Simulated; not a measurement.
# CH5FOSn (SMILES C[O][SnH2][F]) at CAM-B3LYP/def2-SVP (core potential)

What is the vertical singlet–triplet gap of CH5FOSn at CAM-B3LYP/def2-SVP (core potential)? 

The calculation is run with an electronic-structure code.

97 further runs of the same task are left out: 97 set aside as unsound or not needed. Runs told in other sessions of the task aren't counted.

## 1. The system as given

CH5FOSn has 9 atoms, charge 0, and is taken as a singlet. As SMILES, `C[O][SnH2][F]`. The coordinates come from a PBE0-D4/def2-TZVP relaxation. This is one conformer, not always the lowest.

Bond lengths: C1–O2 1.409 Å, O2–Sn3 1.945 Å, Sn3–F4 1.923 Å, C1–H5 1.093 Å, C1–H6 1.099 Å, C1–H7 1.096 Å, Sn3–H8 1.701 Å, Sn3–H9 1.692 Å. Some angles: C1–O2–Sn3 120.6°, O2–Sn3–F4 105.1°, O2–C1–H5 108.0°, O2–C1–H6 112.6°, O2–C1–H7 111.9°, O2–Sn3–H8 110.5°, O2–Sn3–H9 106.7°, F4–Sn3–H8 104.5°, F4–Sn3–H9 107.3°, H5–C1–H6 107.7°.

## 2. The energy at CAM-B3LYP/def2-SVP (core potential)

File run.yaml:

```yaml
crystal:
  periodic: [false, false, false]
  atoms:
    - {symbol: C, position_ang: [0.518500, 1.372900, 0.070100]}
    - {symbol: O, position_ang: [0.868000, 0.081800, -0.373800]}
    - {symbol: Sn, position_ang: [-0.399500, -1.388400, -0.243800]}
    - {symbol: F, position_ang: [-0.697400, -1.629400, 1.640500]}
    - {symbol: H, position_ang: [1.313300, 2.060500, -0.231100]}
    - {symbol: H, position_ang: [-0.420600, 1.731700, -0.373400]}
    - {symbol: H, position_ang: [0.422100, 1.418200, 1.160900]}
    - {symbol: H, position_ang: [-1.916000, -0.924300, -0.859900]}
    - {symbol: H, position_ang: [0.399900, -2.769100, -0.806400]}
basis:
  gaussian: {orbitals: def2-SVP}
hamiltonian: {xc: {name: CAM-B3LYP}}
accuracy: high
output: {orbitals: {seedname: orbitals}}
```

Launch:

```sh
$ dft run run.yaml --threads 1 --pin off --max-ram 3480MiB --events-out events.jsonl --progress --plain --runs-dir runs
```

Log:

```text
Warning: RAYON_NUM_THREADS=1 ignored (pool sized by the plan → 1); use --threads N
Functional definition: CAM-B3LYP
  name "CAM-B3LYP"
  parameter alpha = 0.19
  parameter beta = 0.46
  parameter omega = 0.33/bohr
  parameter ac = 0.81
  exchange = (1 - alpha - beta)*b88_x + beta*b88_x_sr(omega) + alpha*exact_x + beta*exact_x_lr(omega)
  correlation = (1 - ac)*vwn5_c + ac*lyp_c
2253 factors; integrals over basis functions are off by at most 3.4e-9 eV
437 factors; integrals over basis functions are off by at most 1.8e-9 eV
mean field evaluation 1: about -11700.9382 eV, gradient 5.6e1 eV
mean field evaluation 2: about -11694.4041 eV, gradient 8.4e1 eV
mean field evaluation 4: about -11706.7376 eV, gradient 3.4e0 eV
mean field evaluation 8: about -11706.8896 eV, gradient 1.5e-1 eV
mean field evaluation 16: about -11706.8896 eV, gradient 1.7e-5 eV
mean field -11706.88963568 eV, -430.2202588966 hartree, gradient 7.2e-8 eV, S^2 0.000000; 0 other end points of the search recorded, 0 dependent functions left out
reference -11706.88965713 eV, -430.2202596849 hartree; 25, 25 occupied and 68, 68 virtual orbitals, 2253 factors
Total energy: -11706.88965713 eV, -430.2202596849 hartree
```

Wall time 9.6 s (1 thread of Arm Neoverse V2, shared host); peak memory 0.39 GiB.

## 3. The triplet

File in.yaml:

```yaml
crystal:
  periodic: [false, false, false]
  atoms:
    - symbol: C
      position_ang: [0.518500, 1.372900, 0.070100]
    - symbol: O
      position_ang: [0.868000, 0.081800, -0.373800]
    - symbol: Sn
      position_ang: [-0.399500, -1.388400, -0.243800]
    - symbol: F
      position_ang: [-0.697400, -1.629400, 1.640500]
    - symbol: H
      position_ang: [1.313300, 2.060500, -0.231100]
    - symbol: H
      position_ang: [-0.420600, 1.731700, -0.373400]
    - symbol: H
      position_ang: [0.422100, 1.418200, 1.160900]
    - symbol: H
      position_ang: [-1.916000, -0.924300, -0.859900]
    - symbol: H
      position_ang: [0.399900, -2.769100, -0.806400]
basis:
  gaussian:
    orbitals: def2-SVP
magnetization:
  spin_polarized: true
  initial_magnetization: 2
output:
  orbitals: {seedname: orbitals}
accuracy: high
hamiltonian:
  xc: {name: CAM-B3LYP}
```

Launch:

```sh
$ dft run in.yaml --threads 1 --pin off --max-ram 3480MiB --events-out events.jsonl --progress --plain --runs-dir runs
```

Log, shortened:

```text
Warning: RAYON_NUM_THREADS=1 ignored (pool sized by the plan → 1); use --threads N
[... 2 set-up lines as earlier in the session ...]
[...]
2253 factors; integrals over basis functions are off by at most 3.4e-9 eV
437 factors; integrals over basis functions are off by at most 1.8e-9 eV
[...]
mean field -11700.88986011 eV, -429.9997712109 hartree, gradient 6.0e-8 eV, S^2 2.006922; 6 other end points of the search recorded, 0 dependent functions left out
reference -11700.88988079 eV, -429.9997719709 hartree; 26, 24 occupied and 67, 69 virtual orbitals, 2253 factors
Total energy: -11700.88988079 eV, -429.9997719709 hartree
```

Wall time 45 s (1 thread of Arm Neoverse V2, shared host); peak memory 0.57 GiB.

## 4. Outcome

At CAM-B3LYP/def2-SVP (core potential):

| quantity | value |
| --- | --- |
| singlet: total energy | -430.22026 Eh |
| singlet: HOMO energy | -9.28 eV |
| singlet: LUMO energy | 0.87 eV |
| singlet: HOMO–LUMO gap | 10.15 eV |
| triplet: total energy | -429.99977 Eh |
| triplet: HOMO energy (highest over α and β) | -3.33 eV |
| triplet: ⟨S²⟩ | 2.007 |
| vertical energy of the triplet above the singlet | 6.000 eV |

In words: At this shape the triplet lies 6.00 eV (138 kcal/mol) above the singlet.
